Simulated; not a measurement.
# H4OSSi2: molecular dynamics

Aim: follow the molecule's vibrations and see whether its bonds hold. The start is relaxed first. Runs: 250 steps of 1 fs under a Langevin thermostat at 500 K; 250 steps of 0.5 fs at constant energy, with velocities drawn for 700 K. SMILES of the start: O[SiH]1[SiH2]S1.

Method: RKS PBE0-D4/6-31G.

## 1. The structure to begin with

Bond lengths: O1–Si2 1.618 Å, Si2–Si3 2.221 Å, Si2–S4 2.094 Å, Si3–S4 2.046 Å, O1–H5 1.019 Å, Si2–H6 1.486 Å, Si3–H7 1.508 Å, Si3–H8 1.481 Å. Angles: O1–Si2–Si3 118.5°, O1–Si2–S4 103.5°, O1–Si2–H6 115.8°, Si3–Si2–S4 56.5°, Si3–Si2–H6 125.8°, S4–Si2–H6 109.9°, Si2–O1–H5 114.8°, Si2–Si3–S4 58.6°, Si2–Si3–H7 120.7°, Si2–Si3–H8 120.8°, S4–Si3–H7 110.7°, S4–Si3–H8 113.2°, H7–Si3–H8 116.4°, Si2–S4–Si3 64.9°.

As a file:

```xyz
8

O     0.0211    1.9159   -0.6193
Si   -0.1595    0.7733    0.5117
Si    0.6776   -1.2460    0.1190
S    -1.2104   -0.7390   -0.4843
H    -0.6002    1.8252   -1.4225
H    -0.8994    1.1847    1.7326
H     1.5696   -1.4911   -1.0716
H     0.6934   -2.2801    1.1786
```

## 2. Relaxing the start

File input.yaml:

```yaml
crystal:
  periodic: [false, false, false]
  atoms:
    - { symbol: O, position_ang: [0.0211, 1.9159, -0.6193] }
    - { symbol: Si, position_ang: [-0.1595, 0.7733, 0.5117] }
    - { symbol: Si, position_ang: [0.6776, -1.246, 0.119] }
    - { symbol: S, position_ang: [-1.2104, -0.739, -0.4843] }
    - { symbol: H, position_ang: [-0.6002, 1.8252, -1.4225] }
    - { symbol: H, position_ang: [-0.8994, 1.1847, 1.7326] }
    - { symbol: H, position_ang: [1.5696, -1.4911, -1.0716] }
    - { symbol: H, position_ang: [0.6934, -2.2801, 1.1786] }
basis:
  gaussian: { orbitals: "6-31G" }
hamiltonian:
  xc: pbe0
  dispersion: d4
relax:
  f_tol: 0.02
  max_steps: 40
scf:
  lower_state_search: "off"
```

Launch:

```console
$ dft run input.yaml --threads 1 --pin off --max-ram 2048MiB --backend cpu --events-out ev --progress --plain --runs-dir out
```

The program printed, shortened:

```text
Warning: RAYON_NUM_THREADS=1 ignored (pool sized by the plan → 1); use --threads N
[...]
Functional definition: PBE0
[...]
670 factors; integrals over basis functions are off by at most 1.6e-4 eV
[...]
mean field -28685.49202901 eV, -1054.1723883413 hartree, gradient 2.9e-6 eV, S^2 0.000000; 0 other end points of the search recorded, 0 dependent functions left out
[...]
reference -28685.49205752 eV, -1054.1723893888 hartree; 28, 28 occupied and 28, 28 virtual orbitals, 670 factors
relax step   1: F+E_penalty+E_count = -28685.68291761 eV  Δ(F+E_penalty+E_count) = +0.000e0 eV  max|allowed force component| = 5.570e0 eV/Å  Δτ_max = 0.0000 Å  (14 SCF iters, accepted)
[...]
relax step   4: F+E_penalty+E_count = -28686.82642782 eV  Δ(F+E_penalty+E_count) = +6.755e-2 eV  max|allowed force component| = 1.486e0 eV/Å  Δτ_max = 0.2000 Å  (19 SCF iters, rejected (line search))
[...]
relax step   7: F+E_penalty+E_count = -28686.97028638 eV  Δ(F+E_penalty+E_count) = -1.638e-2 eV  max|allowed force component| = 3.256e-1 eV/Å  Δτ_max = 0.1500 Å  (18 SCF iters, accepted)
[...]
relax step  10: F+E_penalty+E_count = -28686.97924325 eV  Δ(F+E_penalty+E_count) = -2.782e-4 eV  max|allowed force component| = 2.198e-2 eV/Å  Δτ_max = 0.0293 Å  (21 SCF iters, accepted)
[...]
relax step  11: F+E_penalty+E_count = -28686.97929277 eV  Δ(F+E_penalty+E_count) = -4.952e-5 eV  max|allowed force component| = 1.151e-1 eV/Å  Δτ_max = 0.0106 Å  (14 SCF iters, accepted)
[...]
relax step  12: F+E_penalty+E_count = -28686.97943242 eV  Δ(F+E_penalty+E_count) = -1.397e-4 eV  max|allowed force component| = 4.184e-3 eV/Å  Δτ_max = 0.0025 Å  (13 SCF iters, accepted)
Total energy: -28686.97946102 eV, -1054.2270504596 hartree
Atom 0 at    -0.223177     2.092008    -0.551692 Å, force    -0.000063    -0.000259     0.001134 eV/Å
Atom 1 at    -0.422292     0.698446     0.424924 Å, force     0.000102    -0.004184     0.004171 eV/Å
Atom 2 at     0.682083    -1.296588     0.099314 Å, force     0.002063     0.001530    -0.001479 eV/Å
Atom 3 at    -1.565812    -1.068691    -0.384380 Å, force    -0.000513    -0.000935     0.000910 eV/Å
Atom 4 at    -0.024964     2.062615    -1.499063 Å, force     0.001354     0.001962    -0.003823 eV/Å
Atom 5 at    -0.842184     1.226039     1.750794 Å, force     0.000294    -0.000240    -0.001664 eV/Å
Atom 6 at     1.524997    -1.524938    -1.115536 Å, force    -0.001459     0.001137     0.001156 eV/Å
Atom 7 at     0.963548    -2.245992     1.219838 Å, force    -0.001778     0.000989    -0.000406 eV/Å
Dipole moment:     0.590330     0.021900    -0.001583 e Å
Checks for a lower state left out: stability, starts, cluster_reference, orbital_swaps, neighbouring_geometries, increment
```

It took 32 s on 1 thread of Intel Xeon at 2.70GHz, shared host; peak memory 0.14 GiB.

The steps of the relaxation:

```tsv
step	energy from step 1 (eV)	largest force component (eV/Å)
1	0.0000	5.5705
2	-0.9922	1.6898
3	-1.2111	0.5537
4x	-1.1435	1.4861
5	-1.2507	0.2803
6	-1.2710	0.2022
7	-1.2874	0.3256
8x	-1.2716	0.4240
9	-1.2960	0.0345
10	-1.2963	0.0220
11	-1.2964	0.1151
12	-1.2965	0.0042
```

Step 1 is the start. 2 steps were tried and not accepted (marked x).

After: Bond lengths: O1–Si2 1.713 Å, Si2–Si3 2.303 Å, Si2–S4 2.255 Å, Si3–S4 2.311 Å, O1–H5 0.968 Å, Si2–H6 1.487 Å, Si3–H7 1.496 Å, Si3–H8 1.495 Å. Angles: O1–Si2–Si3 124.6°, O1–Si2–S4 119.5°, O1–Si2–H6 104.6°, Si3–Si2–S4 60.9°, Si3–Si2–H6 124.6°, S4–Si2–H6 117.0°, Si2–O1–H5 123.8°, Si2–Si3–S4 58.5°, Si2–Si3–H7 121.1°, Si2–Si3–H8 122.3°, S4–Si3–H7 113.2°, S4–Si3–H8 113.7°, H7–Si3–H8 113.9°, Si2–S4–Si3 60.6°.

## 3. Run 1

250 steps of 1 fs under a Langevin thermostat at 500 K, from the relaxed start.

File input.yaml:

```yaml
crystal:
  periodic: [false, false, false]
  atoms:
    - { symbol: O, position_ang: [-0.223177, 2.092008, -0.551692] }
    - { symbol: Si, position_ang: [-0.422292, 0.698446, 0.424924] }
    - { symbol: Si, position_ang: [0.682083, -1.296588, 0.099314] }
    - { symbol: S, position_ang: [-1.565812, -1.068691, -0.38438] }
    - { symbol: H, position_ang: [-0.024964, 2.062615, -1.499063] }
    - { symbol: H, position_ang: [-0.842184, 1.226039, 1.750794] }
    - { symbol: H, position_ang: [1.524997, -1.524938, -1.115536] }
    - { symbol: H, position_ang: [0.963548, -2.245992, 1.219838] }
basis:
  gaussian: { orbitals: "6-31G" }
hamiltonian:
  xc: pbe0
  dispersion: d4
md:
  timestep: 1.0
  n_steps: 250
  ensemble: nvt_langevin
  temperature: 500.0
  initial_velocities: maxwell_boltzmann
  seed: 57080
  friction: 0.001
scf:
  lower_state_search: "off"
```

Launch:

```console
$ dft run input.yaml --threads 1 --pin off --max-ram 2048MiB --backend cpu --events-out ev --progress --plain --runs-dir out
```

The program printed, shortened:

```text
Warning: RAYON_NUM_THREADS=1 ignored (pool sized by the plan → 1); use --threads N
[...]
Functional definition: PBE0
[...]
670 factors; integrals over basis functions are off by at most 1.7e-4 eV
[...]
mean field -28686.79790806 eV, -1054.2203785111 hartree, gradient 7.9e-6 eV, S^2 0.000000; 0 other end points of the search recorded, 0 dependent functions left out
[...]
reference -28686.79793679 eV, -1054.2203795671 hartree; 28, 28 occupied and 28, 28 virtual orbitals, 670 factors
md step     0: t =     0.00 fs  T =   437.5 K  F+E_penalty+E_count = -28686.97931327 eV  E_kin = 0.452410 eV  (13 SCF iters)
[...]
md step    18: t =    18.00 fs  T =   158.8 K  F+E_penalty+E_count = -28686.69834617 eV  E_kin = 0.164192 eV  (20 SCF iters, 3 dispersion substeps)
[...]
md step    36: t =    36.00 fs  T =   233.3 K  F+E_penalty+E_count = -28686.74065421 eV  E_kin = 0.241274 eV  (22 SCF iters, 3 dispersion substeps)
[...]
md step    54: t =    54.00 fs  T =   315.5 K  F+E_penalty+E_count = -28686.79743148 eV  E_kin = 0.326257 eV  (21 SCF iters, 3 dispersion substeps)
[...]
md step    71: t =    71.00 fs  T =   221.4 K  F+E_penalty+E_count = -28686.66110634 eV  E_kin = 0.228955 eV  (22 SCF iters, 3 dispersion substeps)
md step    72: t =    72.00 fs  T =   206.0 K  F+E_penalty+E_count = -28686.65220997 eV  E_kin = 0.213041 eV  (21 SCF iters, 3 dispersion substeps)
```

## 4. The log goes on: dynamics from the start

The log, continued, shortened:

```text
md step    73: t =    73.00 fs  T =   225.4 K  F+E_penalty+E_count = -28686.66753429 eV  E_kin = 0.233031 eV  (21 SCF iters, 3 dispersion substeps)
[...]
md step    97: t =    97.00 fs  T =   278.8 K  F+E_penalty+E_count = -28686.72112397 eV  E_kin = 0.288318 eV  (22 SCF iters, 3 dispersion substeps)
[...]
md step   121: t =   121.00 fs  T =   384.1 K  F+E_penalty+E_count = -28686.84979935 eV  E_kin = 0.397144 eV  (21 SCF iters, 3 dispersion substeps)
[...]
md step   145: t =   145.00 fs  T =   415.0 K  F+E_penalty+E_count = -28686.83205049 eV  E_kin = 0.429114 eV  (21 SCF iters, 3 dispersion substeps)
[...]
md step   169: t =   169.00 fs  T =   317.7 K  F+E_penalty+E_count = -28686.74623925 eV  E_kin = 0.328544 eV  (21 SCF iters, 3 dispersion substeps)
md step   170: t =   170.00 fs  T =   303.5 K  F+E_penalty+E_count = -28686.72598135 eV  E_kin = 0.313854 eV  (22 SCF iters, 3 dispersion substeps)
```

## 5. The log goes on: dynamics from the start

The log, continued, shortened:

```text
md step   171: t =   171.00 fs  T =   306.4 K  F+E_penalty+E_count = -28686.73033368 eV  E_kin = 0.316883 eV  (21 SCF iters, 3 dispersion substeps)
[...]
md step   191: t =   191.00 fs  T =   297.1 K  F+E_penalty+E_count = -28686.66456268 eV  E_kin = 0.307236 eV  (22 SCF iters, 3 dispersion substeps)
[...]
md step   211: t =   211.00 fs  T =   252.8 K  F+E_penalty+E_count = -28686.65910045 eV  E_kin = 0.261402 eV  (21 SCF iters, 3 dispersion substeps)
[...]
md step   231: t =   231.00 fs  T =   370.6 K  F+E_penalty+E_count = -28686.75126907 eV  E_kin = 0.383211 eV  (22 SCF iters, 3 dispersion substeps)
[...]
md step   249: t =   249.00 fs  T =   263.8 K  F+E_penalty+E_count = -28686.63976057 eV  E_kin = 0.272839 eV  (22 SCF iters, 3 dispersion substeps)
[...]
md step   250: t =   250.00 fs  T =   290.2 K  F+E_penalty+E_count = -28686.66231291 eV  E_kin = 0.300046 eV  (22 SCF iters, 3 dispersion substeps)
Total energy: -28686.66234175 eV, -1054.2153965412 hartree
Atom 0 at    -1.556602     1.975101    -0.499756 Å, force     0.071176     0.081170     0.131776 eV/Å
Atom 1 at    -1.007205     0.640213     0.408051 Å, force     0.091538    -1.301556    -1.120493 eV/Å
Atom 2 at     0.879548    -0.604174    -0.077856 Å, force     0.180577    -1.263967    -0.101987 eV/Å
Atom 3 at    -1.293079    -1.526998    -0.469341 Å, force     0.405045     1.466648     0.196355 eV/Å
Atom 4 at    -1.580774     2.033056    -1.461585 Å, force     0.022238    -0.031627    -0.192197 eV/Å
Atom 5 at    -1.418725     0.926514     1.753585 Å, force    -0.359760     0.143257     0.994077 eV/Å
Atom 6 at     1.798994    -0.328232    -1.265093 Å, force    -0.425870    -0.071176     0.215721 eV/Å
Atom 7 at     1.434126    -1.771469     0.774259 Å, force     0.015058     0.977251    -0.123252 eV/Å
Dipole moment:     0.456864     0.409907     0.003156 e Å
Checks for a lower state left out: stability, starts, cluster_reference, orbital_swaps, neighbouring_geometries, increment
```

It took 9.2 min on 1 thread of Intel Xeon at 2.70GHz, shared host; peak memory 0.12 GiB.

## 6. The trajectory

The trajectory, every 18 steps (energies from step 0):

```tsv
time (fs)	T (K)	potential energy change (meV/atom)
0.0	438	0.0
18.0	159	35.1
36.0	233	29.8
54.0	316	22.7
72.0	206	40.9
90.0	343	21.5
108.0	246	32.7
126.0	267	32.9
144.0	381	21.9
162.0	290	32.3
180.0	337	32.7
198.0	406	25.3
216.0	253	44.2
234.0	346	31.5
250.0	290	39.6
```

time (fs), T (K) and a bar:
```
      0.0        438 ##############################
     11.0        119 
     22.0        247 ############
     33.0        258 #############
     43.0        193 #######
     54.0        316 ###################
     65.0        288 ################
     76.0        296 #################
     87.0        340 #####################
     98.0        295 #################
    109.0        240 ###########
    120.0        391 ##########################
    130.0        188 #######
    141.0        322 ###################
    152.0        312 ##################
    163.0        312 ##################
    174.0        330 ####################
    185.0        337 #####################
    196.0        307 ##################
    207.0        416 ############################
    217.0        219 #########
    228.0        408 ###########################
    239.0        300 #################
    250.0        290 ################
```

Maxima of the velocity power spectrum (cm⁻¹, relative height; resolution about 270 cm⁻¹): 570 (95), 2200 (32).

## 7. Snapshots as a file

Positions (Å) and forces (eV/Å):

```xyz
8
time_fs=31.0 T=296 dE=0.1599
O    -0.237    2.106   -0.516   -0.522   -0.120   -1.155
Si   -0.528    0.680    0.413    0.469    0.777    0.552
Si    0.740   -1.220    0.082   -0.085    0.215   -0.080
S    -1.581   -1.108   -0.377    0.147   -0.271   -0.014
H    -0.502    2.184   -1.464    0.385   -0.040    0.730
H    -0.911    1.361    1.699   -0.041   -0.541    0.020
H     1.515   -1.256   -1.206   -0.066   -0.117    0.102
H     1.240   -2.193    1.122   -0.288    0.096   -0.155
8
time_fs=62.0 T=377 dE=0.1618
O    -0.431    2.112   -0.497   -0.355    0.214    1.157
Si   -0.599    0.721    0.476   -0.413   -0.074    0.549
Si    0.712   -1.092   -0.009    0.495   -1.097    0.002
S    -1.548   -1.147   -0.399   -0.233    0.419   -0.102
H    -0.264    2.001   -1.419    0.273    0.135   -1.485
H    -1.117    1.209    1.822    0.321   -0.221   -0.502
H     1.576   -1.420   -1.229   -0.305    0.416    0.355
H     0.928   -2.140    1.049    0.217    0.208    0.027
8
time_fs=94.0 T=303 dE=0.2411
O    -0.719    2.167   -0.431   -0.017    0.462   -0.087
Si   -0.663    0.730    0.463    0.027   -0.893    0.921
Si    0.742   -1.063   -0.013    0.426    0.922   -1.382
S    -1.543   -1.143   -0.439    0.265   -0.372    0.042
H    -0.306    2.282   -1.301   -0.083   -0.013    0.095
H    -1.213    0.880    1.880    0.220    0.387   -0.677
H     1.492   -0.837   -1.378   -0.495   -0.269    0.936
H     1.577   -1.901    0.898   -0.344   -0.223    0.152
8
time_fs=125.0 T=301 dE=0.2247
O    -0.899    2.216   -0.359   -0.094    0.554   -0.544
Si   -0.727    0.744    0.452    0.394   -0.759    0.443
Si    0.792   -0.950   -0.074    0.324    0.002   -0.382
S    -1.513   -1.199   -0.465    0.241    0.528   -0.040
H    -0.895    2.409   -1.314    0.019   -0.256    0.426
H    -0.935    1.086    1.919   -0.179   -0.160   -0.553
H     1.910   -1.037   -1.171   -1.003    0.076    0.518
H     1.011   -1.951    1.010    0.298    0.015    0.131
8
time_fs=156.0 T=237 dE=0.3501
O    -1.055    2.225   -0.387    0.447   -1.038    1.377
Si   -0.757    0.689    0.427   -1.194    1.915   -0.338
Si    0.782   -0.875   -0.086    0.708   -0.143   -1.619
S    -1.448   -1.240   -0.468   -0.284   -0.406    0.141
H    -1.257    2.313   -1.310   -0.093    0.057   -1.154
H    -1.472    1.006    1.698    0.398   -0.212    0.265
H     1.332   -0.866   -1.571    0.024    0.086    1.428
H     1.536   -1.571    0.996   -0.006   -0.260   -0.100
8
time_fs=188.0 T=225 dE=0.3705
O    -1.270    2.177   -0.459    0.975   -0.771   -0.641
Si   -0.876    0.704    0.449    0.573    0.090   -2.051
Si    0.845   -0.797   -0.130    0.157    0.279   -0.364
S    -1.407   -1.329   -0.456    0.059    0.607   -0.011
H    -0.859    2.313   -1.364   -0.669   -0.238    1.178
H    -1.089    1.111    1.800   -0.534    0.112    1.248
H     1.853   -0.529   -1.319   -0.913   -0.406    0.790
H     1.234   -1.845    0.883    0.352    0.328   -0.149
8
time_fs=219.0 T=263 dE=0.3400
O    -1.393    2.017   -0.444   -0.474    0.837   -0.106
Si   -0.958    0.645    0.401    0.989   -0.404   -0.582
Si    0.832   -0.724   -0.094    0.842    0.601   -0.945
S    -1.330   -1.358   -0.428   -0.281   -1.219   -0.232
H    -1.234    2.228   -1.365    0.099    0.066   -0.340
H    -1.585    0.679    1.676   -0.471    0.425    1.330
H     1.483   -0.637   -1.516   -0.297    0.070    1.041
H     1.822   -1.133    0.976   -0.406   -0.376   -0.167
8
time_fs=250.0 T=290 dE=0.3170
O    -1.557    1.975   -0.500    0.071    0.081    0.132
Si   -1.007    0.640    0.408    0.091   -1.302   -1.121
Si    0.879   -0.604   -0.078    0.181   -1.264   -0.102
S    -1.293   -1.527   -0.469    0.405    1.467    0.196
H    -1.581    2.033   -1.462    0.022   -0.032   -0.192
H    -1.419    0.926    1.754   -0.360    0.143    0.994
H     1.799   -0.328   -1.265   -0.426   -0.071    0.216
H     1.434   -1.772    0.774    0.015    0.977   -0.123
```

Reading of run 1. Against a set 500 K the second half averages 313 K with a spread of 66 K; 33 meV/atom has gone into potential energy, and a thermostat that acts over some 1000 fs has not made it up in 250 fs. No bond forms or breaks.

## 8. Run 2

250 steps of 0.5 fs at constant energy, with velocities drawn for 700 K, from the relaxed start. H is given a mass of 3.016 u.

Edit input.yaml of step 3 so:

```diff
@@ -17,9 +17,9 @@
 md:
-  timestep: 1.0
+  timestep: 0.5
   n_steps: 250
-  ensemble: nvt_langevin
-  temperature: 500.0
+  ensemble: nve
+  temperature: 700.0
   initial_velocities: maxwell_boltzmann
-  seed: 57080
-  friction: 0.001
+  seed: 737345
+  masses: [{ species: H, mass: 3.016 }]
 scf:
```

Launch:

```console
$ dft run input.yaml --threads 1 --pin off --max-ram 2048MiB --backend cpu --events-out ev --progress --plain --runs-dir out
```

The program printed, shortened:

```text
Warning: RAYON_NUM_THREADS=1 ignored (pool sized by the plan → 1); use --threads N
[...]
Functional definition: PBE0
[...]
670 factors; integrals over basis functions are off by at most 1.7e-4 eV
[...]
mean field -28686.79790806 eV, -1054.2203785111 hartree, gradient 7.9e-6 eV, S^2 0.000000; 0 other end points of the search recorded, 0 dependent functions left out
[...]
reference -28686.79793679 eV, -1054.2203795671 hartree; 28, 28 occupied and 28, 28 virtual orbitals, 670 factors
md step     0: t =     0.00 fs  T =   700.0 K  F+E_penalty+E_count = -28686.97931327 eV  E_kin = 0.542892 eV  conserved = -28686.43642127 eV  (13 SCF iters)
[...]
md step    18: t =     9.00 fs  T =   378.3 K  F+E_penalty+E_count = -28686.72870020 eV  E_kin = 0.293395 eV  conserved = -28686.43530522 eV  (15 SCF iters)
[...]
md step    36: t =    18.00 fs  T =   253.0 K  F+E_penalty+E_count = -28686.63119871 eV  E_kin = 0.196187 eV  conserved = -28686.43501191 eV  (14 SCF iters)
[...]
md step    54: t =    27.00 fs  T =   291.4 K  F+E_penalty+E_count = -28686.66172940 eV  E_kin = 0.225980 eV  conserved = -28686.43574906 eV  (21 SCF iters)
[...]
md step    72: t =    36.00 fs  T =   290.2 K  F+E_penalty+E_count = -28686.66110033 eV  E_kin = 0.225104 eV  conserved = -28686.43599614 eV  (21 SCF iters)
md step    73: t =    36.50 fs  T =   297.2 K  F+E_penalty+E_count = -28686.66640672 eV  E_kin = 0.230507 eV  conserved = -28686.43589983 eV  (21 SCF iters)
```

## 9. More of the same log: dynamics from the start

The log, continued, shortened:

```text
md step    74: t =    37.00 fs  T =   298.5 K  F+E_penalty+E_count = -28686.66732937 eV  E_kin = 0.231542 eV  conserved = -28686.43578729 eV  (21 SCF iters)
[...]
md step    98: t =    49.00 fs  T =   423.4 K  F+E_penalty+E_count = -28686.76467951 eV  E_kin = 0.328371 eV  conserved = -28686.43630820 eV  (21 SCF iters)
[...]
md step   122: t =    61.00 fs  T =   311.6 K  F+E_penalty+E_count = -28686.67680452 eV  E_kin = 0.241651 eV  conserved = -28686.43515344 eV  (14 SCF iters)
[...]
md step   146: t =    73.00 fs  T =   312.9 K  F+E_penalty+E_count = -28686.67867023 eV  E_kin = 0.242640 eV  conserved = -28686.43603025 eV  (21 SCF iters)
[...]
md step   170: t =    85.00 fs  T =   288.7 K  F+E_penalty+E_count = -28686.65966520 eV  E_kin = 0.223875 eV  conserved = -28686.43579029 eV  (21 SCF iters)
md step   171: t =    85.50 fs  T =   313.4 K  F+E_penalty+E_count = -28686.67896997 eV  E_kin = 0.243028 eV  conserved = -28686.43594194 eV  (21 SCF iters)
```

## 10. The log goes on: dynamics from the start

Output, continued, shortened:

```text
md step   172: t =    86.00 fs  T =   331.7 K  F+E_penalty+E_count = -28686.69329602 eV  E_kin = 0.257242 eV  conserved = -28686.43605429 eV  (21 SCF iters)
[...]
md step   191: t =    95.50 fs  T =   228.6 K  F+E_penalty+E_count = -28686.61251361 eV  E_kin = 0.177266 eV  conserved = -28686.43524713 eV  (15 SCF iters)
[...]
md step   210: t =   105.00 fs  T =   305.8 K  F+E_penalty+E_count = -28686.67240142 eV  E_kin = 0.237145 eV  conserved = -28686.43525636 eV  (15 SCF iters)
[...]
md step   229: t =   114.50 fs  T =   470.5 K  F+E_penalty+E_count = -28686.80087393 eV  E_kin = 0.364891 eV  conserved = -28686.43598266 eV  (22 SCF iters)
[...]
md step   248: t =   124.00 fs  T =   511.1 K  F+E_penalty+E_count = -28686.83205571 eV  E_kin = 0.396359 eV  conserved = -28686.43569710 eV  (15 SCF iters)
[...]
Total energy: -28686.81231639 eV, -1054.2209080074 hartree
Atom 0 at    -0.142282     2.061251    -0.531247 Å, force     0.143715     0.173959    -2.515336 eV/Å
Atom 1 at    -0.439725     0.666202     0.415933 Å, force    -0.099737     0.613746     0.468135 eV/Å
Atom 2 at     0.688341    -1.275069     0.099300 Å, force    -0.613330     0.428597     0.039702 eV/Å
Atom 3 at    -1.597348    -1.060720    -0.376921 Å, force     0.154335    -0.406791    -0.087233 eV/Å
Atom 4 at    -0.029923     2.035788    -1.551310 Å, force    -0.227628     0.003492     2.386853 eV/Å
Atom 5 at    -0.943045     1.213461     1.718938 Å, force     0.158849    -0.085394    -0.139160 eV/Å
Atom 6 at     1.486746    -1.417177    -1.102742 Å, force     0.453382    -0.128231    -0.764664 eV/Å
Atom 7 at     1.117784    -2.136044     1.187251 Å, force     0.030415    -0.599378     0.611702 eV/Å
Dipole moment:     0.548759    -0.013602    -0.028225 e Å
Checks for a lower state left out: stability, starts, cluster_reference, orbital_swaps, neighbouring_geometries, increment
```

Wall time 8.6 min (1 thread of Intel Xeon at 2.70GHz, shared host); peak memory 0.12 GiB.

(Part 1 of 2 ends here.)
